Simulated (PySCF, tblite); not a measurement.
# C6H11AlSSi: geometry, infrared bands and NMR shifts

What infrared bands and NMR shifts should C6H11AlSSi (`C#C[C]1([AlH][S][SiH3])CCC1`) show?

Programs: tblite 0.8.0 and PySCF 2.14.0, with density-fitted response routines of our own. Each step states its level of theory. These are calculated values for one molecule in the gas phase, unless marked as measured. Atoms count from 0, in the outputs and in this text.

**1. Starting geometry**

20 atoms, charge 0, multiplicity 1; geometry from: force field or distance geometry start.

Bonds of the start (Å): C0–C1 1.21, C1–C2 1.43, C2–Al3 2.00, Al3–S4 2.29, S4–Si5 2.16, C2–C6 1.54, C6–C7 1.54, C7–C8 1.53, C8–C2 1.52, C0–H9 1.07, Al3–H10 1.61, Si5–H11 1.46, Si5–H12 1.44, Si5–H13 1.46, C6–H14 1.10, C6–H15 1.08, C7–H16 1.11, C7–H17 1.09, C8–H18 1.11, C8–H19 1.10.

**2. Relaxing the molecule with GFN2-xTB**

Job settings and geometry (Å):

```
{"job": {"kind": "relax", "xc": "GFN2-xTB", "basis": "xTB"}, "charge": 0, "multiplicity": 1}
C      0.611200    -2.685000    -0.078400
C     -0.023600    -1.652200    -0.138700
C     -0.742500    -0.419900    -0.204200
Al     0.264200     1.104300    -1.016900
S      1.836100     2.209900     0.228200
Si     3.648100     1.061400    -0.031600
C     -2.131100    -0.491400    -0.871600
C     -2.494000     0.629200     0.117900
C     -1.503600    -0.069600     1.058800
H      1.169800    -3.592900    -0.022100
H      0.459400     1.105000    -2.614200
H      3.361400    -0.290900     0.429000
H      3.998200     1.100600    -1.426500
H      4.691900     1.686600     0.777800
H     -2.561100    -1.473000    -0.618600
H     -2.160600    -0.202900    -1.910700
H     -2.039200     1.575100    -0.250600
H     -3.536000     0.653300     0.442800
H     -0.932300     0.671700     1.664300
H     -1.921600    -0.908600     1.642800
```

Started as:

```
$ OMP_NUM_THREADS=1 python probes_run.py task.json out
```

The driver reads the jobs from task.json and runs them one after another.

The log of the run:

```text
step      E/eV     max force
  0    -665.03420    2.409
  1    -665.19380    4.012
  2    -665.24680    3.429
  3    -665.39768    0.652
  4    -665.45581    0.610
  5    -665.50585    0.763
  6    -665.52796    0.468
  7    -665.54697    0.310
  8    -665.56010    0.320
  9    -665.57309    0.308
 10    -665.58079    0.194
 11    -665.58634    0.166
 12    -665.59198    0.227
 13    -665.59885    0.275
 14    -665.60519    0.271
 15    -665.60956    0.198
 16    -665.61258    0.173
 17    -665.61576    0.162
 18    -665.61959    0.184
 19    -665.62376    0.179
 20    -665.62762    0.140
 21    -665.63045    0.141
 22    -665.63229    0.107
 23    -665.63371    0.086
 24    -665.63510    0.095
 25    -665.63682    0.107
 26    -665.63907    0.116
 27    -665.64167    0.128
 28    -665.64416    0.122
 29    -665.64633    0.127
 30    -665.64828    0.115
 31    -665.65008    0.107
 32    -665.65167    0.085
 33    -665.65306    0.112
 34    -665.65445    0.101
 35    -665.65593    0.102
 36    -665.65738    0.086
 37    -665.65865    0.077
 38    -665.65973    0.072
 39    -665.66076    0.075
 40    -665.66187    0.099
 41    -665.66304    0.092
 42    -665.66411    0.082
 43    -665.66504    0.068
 44    -665.66592    0.070
 45    -665.66690    0.099
 46    -665.66799    0.101
 47    -665.66900    0.070
 48    -665.66977    0.062
 49    -665.67035    0.051
 50    -665.67082    0.050
 51    -665.67126    0.053
 52    -665.67170    0.048
 53    -665.67206    0.043
 54    -665.67230    0.033
 55    -665.67245    0.034
 56    -665.67255    0.028
 57    -665.67264    0.025
 58    -665.67273    0.025
 59    -665.67284    0.056
 60    -665.67298    0.043
 61    -665.67312    0.030
 62    -665.67322    0.028
 63    -665.67332    0.035
 64    -665.67345    0.043
 65    -665.67364    0.043
 66    -665.67391    0.049
 67    -665.67423    0.048
 68    -665.67449    0.048
 69    -665.67466    0.033
 70    -665.67480    0.033
 71    -665.67499    0.043
 72    -665.67526    0.074
 73    -665.67560    0.084
 74    -665.67591    0.054
 75    -665.67613    0.036
 76    -665.67630    0.048
 77    -665.67649    0.063
 78    -665.67672    0.056
 79    -665.67697    0.047
 80    -665.67722    0.036
 81    -665.67742    0.048
 82    -665.67754    0.038
 83    -665.67759    0.017
 84    -665.67763    0.016
 85    -665.67767    0.021
 86    -665.67772    0.030
 87    -665.67778    0.026
 88    -665.67784    0.018
 89    -665.67788    0.017
 90    -665.67791    0.015
 91    -665.67794    0.014
 92    -665.67797    0.014
 93    -665.67801    0.018
 94    -665.67806    0.021
 95    -665.67813    0.024
 96    -665.67823    0.027
 97    -665.67834    0.032
 98    -665.67846    0.031
 99    -665.67857    0.043
100    -665.67874    0.048
101    -665.67903    0.052
102    -665.67945    0.078
103    -665.67998    0.079
104    -665.68051    0.057
105    -665.68096    0.043
106    -665.68127    0.146
107    -665.68172    0.049
108    -665.68211    0.093
109    -665.68229    0.050
110    -665.68244    0.029
111    -665.68263    0.029
112    -665.68276    0.031
113    -665.68287    0.023
114    -665.68292    0.014
115    -665.68297    0.021
116    -665.68305    0.031
117    -665.68319    0.032
118    -665.68342    0.038
119    -665.68375    0.046
120    -665.68415    0.056
121    -665.68454    0.067
122    -665.68482    0.043
123    -665.68506    0.031
124    -665.68538    0.034
125    -665.68590    0.056
126    -665.68618    0.054
127    -665.68632    0.030
128    -665.68639    0.019
129    -665.68645    0.017
130    -665.68650    0.015
131    -665.68653    0.016
132    -665.68656    0.014
133    -665.68659    0.014
134    -665.68663    0.016
135    -665.68668    0.017
136    -665.68672    0.015
137    -665.68677    0.015
138    -665.68683    0.018
139    -665.68692    0.024
140    -665.68707    0.040
141    -665.68734    0.073
142    -665.68773    0.094
143    -665.68816    0.083
144    -665.68852    0.045
145    -665.68880    0.065
146    -665.68911    0.047
147    -665.68960    0.062
148    -665.68988    0.053
149    -665.69011    0.036
150    -665.69022    0.022
151    -665.69029    0.017
152    -665.69037    0.030
153    -665.69045    0.032
154    -665.69054    0.034
155    -665.69067    0.026
156    -665.69094    0.032
157    -665.69125    0.041
158    -665.69161    0.055
159    -665.69160    0.078
160    -665.69203    0.040
161    -665.69224    0.034
162    -665.69274    0.058
163    -665.69310    0.033
164    -665.69360    0.037
165    -665.69413    0.075
166    -665.69439    0.037
167    -665.69462    0.035
168    -665.69477    0.030
169    -665.69489    0.023
170    -665.69504    0.019
171    -665.69508    0.019
172    -665.69514    0.018
173    -665.69522    0.019
174    -665.69525    0.015
175    -665.69530    0.018
176    -665.69534    0.015
177    -665.69537    0.014
178    -665.69540    0.015
179    -665.69544    0.015
180    -665.69548    0.015
181    -665.69552    0.017
182    -665.69556    0.012
183    -665.69560    0.015
184    -665.69563    0.015
185    -665.69567    0.017
186    -665.69573    0.020
187    -665.69583    0.020
188    -665.69598    0.026
189    -665.69618    0.027
190    -665.69640    0.036
191    -665.69660    0.036
192    -665.69682    0.028
193    -665.69701    0.031
194    -665.69725    0.034
195    -665.69752    0.044
196    -665.69789    0.045
197    -665.69824    0.043
198    -665.69851    0.032
199    -665.69860    0.040
200    -665.69878    0.028
201    -665.69886    0.019
202    -665.69895    0.020
203    -665.69900    0.017
204    -665.69904    0.017
205    -665.69907    0.014
206    -665.69910    0.014
207    -665.69911    0.009
```

Along the way: (not every step is listed)

```tsv
step	energy from step 0 (eV)	largest force (eV/Å)
0	0.0000	2.4090
1	-0.1596	4.0120
2	-0.2126	3.4293
3	-0.3635	0.6523
4	-0.4216	0.6105
5	-0.4716	0.7632
6	-0.4938	0.4681
7	-0.5128	0.3097
8	-0.5259	0.3200
27	-0.6075	0.1283
46	-0.6338	0.1007
65	-0.6394	0.0426
84	-0.6434	0.0163
103	-0.6458	0.0792
122	-0.6506	0.0434
141	-0.6531	0.0726
160	-0.6578	0.0403
179	-0.6612	0.0146
198	-0.6643	0.0320
202	-0.6647	0.0197
203	-0.6648	0.0173
204	-0.6648	0.0171
205	-0.6649	0.0144
206	-0.6649	0.0141
207	-0.6649	0.0093
```

Close pairs (by a distance rule), those that changed most:

```tsv
bond	before (Å)	after (Å)	change (Å)
Al3–S4	2.290	2.185	-0.104
Al3–H10	1.609	1.539	-0.070
C2–C8	1.516	1.557	+0.041
C2–Al3	1.999	2.023	+0.023
C8–H18	1.115	1.095	-0.020
C0–H9	1.067	1.049	-0.018
Si5–H12	1.439	1.457	+0.018
C6–H15	1.079	1.097	+0.018
```

The final coordinates are the input of the step that follows.

**3. Vibrational analysis with GFN2-xTB**

Job settings and geometry (Å):

```
{"job": {"kind": "ir", "xc": "GFN2-xTB", "basis": "xTB"}, "charge": 0, "multiplicity": 1}
C      0.682543    -2.775193    -0.341321
C      0.133403    -1.708945    -0.388138
C     -0.528786    -0.434018    -0.404611
Al     0.264114     1.076352    -1.491579
S      2.180553     2.075276    -1.166568
Si     3.260295     0.896683     0.296821
C     -2.017259    -0.426618    -0.841299
C     -2.298827     0.530715     0.317164
C     -0.992640     0.097380     0.982954
H      1.171949    -3.702882    -0.321764
H     -0.613005     1.615212    -2.635625
H      2.408295    -0.161850     0.833153
H      4.416079     0.370550    -0.417082
H      3.642265     1.867038     1.315160
H     -2.499821    -1.395733    -0.723845
H     -2.225042    -0.040700    -1.846758
H     -2.241318     1.572700    -0.017348
H     -3.219352     0.382744     0.878823
H     -0.389980     0.883100     1.449309
H     -1.138615    -0.711132     1.700125
```

The log of the run:

```text
mode    cm-1     km/mol
  1     -28.3      0.91
  2      10.9      1.54
  3      51.1      0.36
  4      63.8      1.34
  5      76.5      2.70
  6      95.8      0.76
  7     114.9      2.15
  8     155.7      0.34
  9     199.3      6.45
 10     243.2      1.12
 11     350.9      5.56
 12     383.9    100.49
 13     447.8      6.03
 14     454.5     11.71
 15     477.6     76.70
 16     517.0      7.98
 17     551.0     40.85
 18     554.8     42.15
 19     604.0     15.66
 20     619.9    376.68
 21     658.3     12.89
 22     664.4     86.33
 23     748.9    126.68
 24     756.1    186.33
 25     772.5    454.10
 26     801.4     16.99
 27     842.8      0.35
 28     899.9      2.36
 29     995.9      2.74
 30    1028.0      0.11
 31    1031.3      3.53
 32    1038.5      0.95
 33    1105.1      0.16
 34    1163.4     11.31
 35    1173.9      0.71
 36    1180.4      1.67
 37    1224.4      0.26
 38    1247.5      0.36
 39    1261.1      0.15
 40    1457.0      1.11
 41    1465.4      0.34
 42    1484.0      0.52
 43    1797.1    293.79
 44    2254.8     36.81
 45    2273.5    194.30
 46    2312.9    251.78
 47    2320.3    137.69
 48    2887.1     19.75
 49    2909.3     28.78
 50    2922.2     73.71
 51    2981.7     28.56
 52    2994.4     25.87
 53    3004.8     91.78
 54    3390.8      2.29
```

Which atoms move in the most intense modes:

```tsv
cm⁻¹	km/mol	atoms
620	376.7	H10 53 %, Al3 15 %, H9 14 %
749	126.7	H11 60 %, H12 20 %, H13 16 %
756	186.3	H13 46 %, H12 38 %, H11 10 %
772	454.1	H13 35 %, H12 34 %, H11 22 %
1797	293.8	H10 96 %
2274	194.3	H11 96 %
2313	251.8	H13 76 %, H12 20 %
2320	137.7	H12 77 %, H13 21 %
```

**4. NMR shieldings: PBE0/pcSseg-1**

The job, as its differences from that of step 3:

```diff
@@ -1,2 +1,2 @@
-{"job": {"kind": "ir", "xc": "GFN2-xTB", "basis": "xTB"}, "charge": 0, "multiplicity": 1}
+{"job": {"kind": "nmr", "xc": "PBE0", "basis": "pcSseg-1"}, "charge": 0, "multiplicity": 1}
 C      0.682543    -2.775193    -0.341321
```

Level: GIAO PBE0/pcSseg-1 NMR shielding, non-relativistic, gas phase.

The log of the run:

```text
coarse grid: 18208 points
cycle   1  E = -1164.4717043095  dE =  9.677e-01  |g| = 4.806e-01  |ddm| = 4.299e+00
cycle   2  E = -1164.4689092941  dE =  2.795e-03  |g| = 5.048e-01  |ddm| = 1.280e+00
cycle   3  E = -1164.5390630101  dE = -7.015e-02  |g| = 5.654e-02  |ddm| = 6.674e-01
cycle   4  E = -1164.5396430428  dE = -5.800e-04  |g| = 2.691e-02  |ddm| = 9.303e-02
cycle   5  E = -1164.5397870225  dE = -1.440e-04  |g| = 1.441e-02  |ddm| = 3.547e-02
cycle   6  E = -1164.5398356778  dE = -4.866e-05  |g| = 4.226e-03  |ddm| = 1.414e-02
cycle   7  E = -1164.5398404566  dE = -4.779e-06  |g| = 5.446e-04  |ddm| = 5.353e-03
final grid: 161904 points
cycle   8  E = -1164.5963299090  dE = -4.208e-05  |g| = 8.070e-03  |ddm| = 6.456e-02
cycle   9  E = -1164.5963133181  dE =  1.659e-05  |g| = 1.124e-02  |ddm| = 2.209e-02
cycle  10  E = -1164.5963456492  dE = -3.233e-05  |g| = 2.417e-03  |ddm| = 1.329e-02
cycle  11  E = -1164.5963470561  dE = -1.407e-06  |g| = 4.688e-04  |ddm| = 2.122e-03
cycle  12  E = -1164.5963471073  dE = -5.117e-08  |g| = 1.217e-04  |ddm| = 6.068e-04
cycle  13  E = -1164.5963471109  dE = -3.638e-09  |g| = 2.460e-05  |ddm| = 1.636e-04
cycle  14  E = -1164.5963471111  dE = -1.628e-10  |g| = 5.504e-06  |ddm| = 4.387e-05
converged SCF energy = -1164.5963471111

GIAO shielding tensors (ppm)
atom      isotropic    diamagn.    paramagn.     s11        s22        s33       span
  0 C      110.108     259.988    -149.880     44.421     56.968    228.935    184.513
  1 C       92.001     250.985    -158.984    -16.802     -5.707    298.514    315.316
  2 C      164.972     249.623     -84.652    150.809    162.506    181.599     30.790
  3 Al     314.234     796.813    -482.579    294.218    315.367    333.116     38.898
  4 S      735.540    1060.372    -324.832    536.785    809.683    860.151    323.366
  5 Si     407.815     879.374    -471.559    381.387    393.802    448.256     66.869
  6 C      152.147     250.385     -98.238    138.569    143.191    174.682     36.113
  7 C      165.610     253.399     -87.789    153.448    170.098    173.283     19.835
  8 C      150.958     244.174     -93.216    136.565    141.032    175.277     38.712
  9 H       29.890      34.862      -4.972     24.818     25.460     39.393     14.575
 10 H       26.487      29.436      -2.949     22.656     25.031     31.774      9.118
 11 H       26.445      30.682      -4.237     21.242     27.066     31.027      9.785
 12 H       26.807      28.472      -1.665     22.945     24.381     33.093     10.148
 13 H       26.833      28.636      -1.803     22.896     24.453     33.150     10.254
 14 H       29.241      31.035      -1.794     26.521     27.671     33.531      7.009
 15 H       29.071      30.657      -1.585     25.405     27.190     34.618      9.213
 16 H       30.021      30.954      -0.933     27.167     28.443     34.452      7.286
 17 H       29.764      29.454       0.311     25.390     26.245     37.659     12.269
 18 H       29.329      31.173      -1.844     25.274     28.531     34.181      8.907
 19 H       29.367      30.685      -1.318     26.945     27.955     33.202      6.257
```

Run time: 71 s. Hardware: 1 thread of Arm Neoverse V1, shared host; peak memory 1 GiB.

Shifts follow as δ = σ(reference) − σ, with reference shieldings (ppm) from runs at the same level and on the same kind of geometry: ¹H TMS 31.72, ¹³C TMS 186.9, ²⁹Si TMS 349.2, ³³S CS2 504, ²⁷Al AlH4- 490.0. The references are single molecules in the gas phase. Shifts against hydride references such as AlH4− lie on their own scale. Atoms listed in one row are averaged.

```tsv
atoms	environment	σ (ppm)	δ (ppm)
C1	alkyne carbon	92.0	94.9
C0	terminal alkyne carbon	110.1	76.8
C6, C8	sp3 CH2 in a ring	151.6	35.4
C2	propargylic fully substituted sp3 carbon bonded to Al	165.0	22.0
C7	sp3 CH2 in a ring	165.6	21.3
H10	hydrogen on an aluminium bonded to C, S	26.49	5.23
H11, H12, H13	hydrogen on a silicon bonded to S	26.69	5.02
H15, H18	hydrogen on an sp3 CH2 in a ring	29.20	2.52
H14, H19	hydrogen on an sp3 CH2 in a ring	29.30	2.41
H17	hydrogen on an sp3 CH2 in a ring	29.76	1.95
H9	hydrogen on a terminal alkyne carbon	29.89	1.83
H16	hydrogen on an sp3 CH2 in a ring	30.02	1.70
Al3	aluminium bonded to C, S, H	314.2	175.7
S4	sulfur bonded to Al, Si	736	-232
Si5	silicon bonded to S, 3 H	407.8	-58.7
```

The run also stored atomic charges by several schemes (e):

```tsv
atoms	Mulliken	IAO	Hirshfeld	ESP fit
C0	-0.44	-0.28	-0.14	-0.32
C1	0.51	-0.03	-0.05	-0.37
C2	-0.89	-0.31	-0.10	0.45
Al3	0.90	0.76	0.47	0.63
S4	-0.60	-0.45	-0.24	-0.49
Si5	0.46	0.56	0.30	0.49
C6, C8	-0.07	-0.24	-0.07	-0.22
C7	-0.25	-0.26	-0.07	-0.06
```

Mayer bond orders: C0–C1 2.40, C1–C2 0.98, C2–Al3 0.71, Al3–S4 1.03, S4–Si5 0.93, C2–C6 0.94, C6–C7 1.01, C7–C8 1.01, C8–C2 0.96.

Ring of atoms C2, C6, C7, C8: NICS(0) -2.6, NICS(1) -1.8, NICS(1)zz 3.1 ppm (means of both faces; NICS(1) differs between them: -2.9 and -0.7).

The fields below are evaluated on a grid from the run's orbitals.

Frontier orbitals at PBE0/pcSseg-1, with the share of their density that lies nearest to each atom:

```tsv
orbital	energy (eV)	lies on
HOMO	-6.91	C0 29 %; C2 20 %; C1 15 %
LUMO	-1.33	Al3 47 %; H10 15 %; S4 10 %
```

ELF in a plane through or near 7 of the atoms.

Values, 10 rows by 14 columns:
```
0.00 0.00 0.00 0.00 0.01 0.00 0.00 0.00 0.00 0.00 0.00 0.00 0.00 0.00
0.00 0.00 0.00 0.00 0.01 0.00 0.00 0.00 0.00 0.00 0.00 0.00 0.00 0.00
0.00 0.00 0.00 0.03 0.45 0.44 0.03 0.00 0.00 0.00 0.00 0.00 0.00 0.00
0.00 0.00 0.00 0.15 0.84 0.87 0.56 0.10 0.05 0.65 0.01 0.00 0.00 0.00
0.00 0.01 0.27 0.28 0.88 0.62 0.10 0.48 0.05 0.35 0.05 0.00 0.00 0.00
0.00 0.26 1.00 0.99 0.27 0.03 0.35 0.22 0.94 0.24 0.48 0.00 0.00 0.00
0.00 0.00 0.17 0.09 0.01 0.12 0.80 0.49 0.21 0.78 0.95 0.00 0.00 0.00
0.00 0.00 0.00 0.00 0.00 0.27 0.62 0.64 0.48 0.00 0.00 0.00 0.00 0.00
0.00 0.00 0.00 0.00 0.00 0.35 0.99 0.46 0.02 0.00 0.00 0.00 0.00 0.00
0.00 0.00 0.00 0.00 0.00 0.00 0.00 0.00 0.00 0.00 0.00 0.00 0.00 0.00
```
The map spans 14.0 Å across and 12.8 Å up, centred on the molecule. Atoms in the plane (x, y in Å): C0 (-0.3, -2.8), C1 (0.1, -1.7), C2 (0.6, -0.3), C6 (2.1, -0.1), H9 (-0.6, -3.8), H12 (-4.4, -0.2), H14 (2.7, -1.0).

On the surface of density 0.002 e/bohr³ the electrostatic potential runs from -0.91 V near S4 to 2.27 V near Al3.

**5. Outcome**

```
                                                               quantity                                         value
                              strongest single infrared mode (GFN2-xTB)                          772 cm⁻¹, 454 km/mol
                                           zero-point energy (GFN2-xTB)                                 87.2 kcal/mol
¹³C shifts against TMS (PBE0/pcSseg-1, means over atoms taken as alike)              94.9, 76.8, 35.4, 22.0, 21.3 ppm
 ¹H shifts against TMS (PBE0/pcSseg-1, means over atoms taken as alike)  5.23, 5.02, 2.52, 2.41, 1.95, 1.83, 1.70 ppm
                              ²⁷Al shifts against AlH4- (PBE0/pcSseg-1)                                     175.7 ppm
                                 ³³S shifts against CS2 (PBE0/pcSseg-1)                                      -232 ppm
                                ²⁹Si shifts against TMS (PBE0/pcSseg-1)                                     -58.7 ppm
                                  surface potential, least and greatest                            -0.91 V and 2.27 V
```

**Reading.** Relaxing lowered the energy by 0.665 eV in 207 steps; the close pair that moved most is Al3–S4, from 2.290 to 2.185 Å. The lowest mode is imaginary (28i cm⁻¹), so the xTB geometry is not a minimum. The strongest single mode, at 772 cm⁻¹, is carried by H13, H12, H11. Unscaled tight-binding wavenumbers are off by several per cent, some by more. Its intensities can rank the bands wrongly. By nearest atom (PBE0/pcSseg-1), the HOMO sits on C0 29 %; C2 20 % and the LUMO on Al3 47 %; H10 15 %.
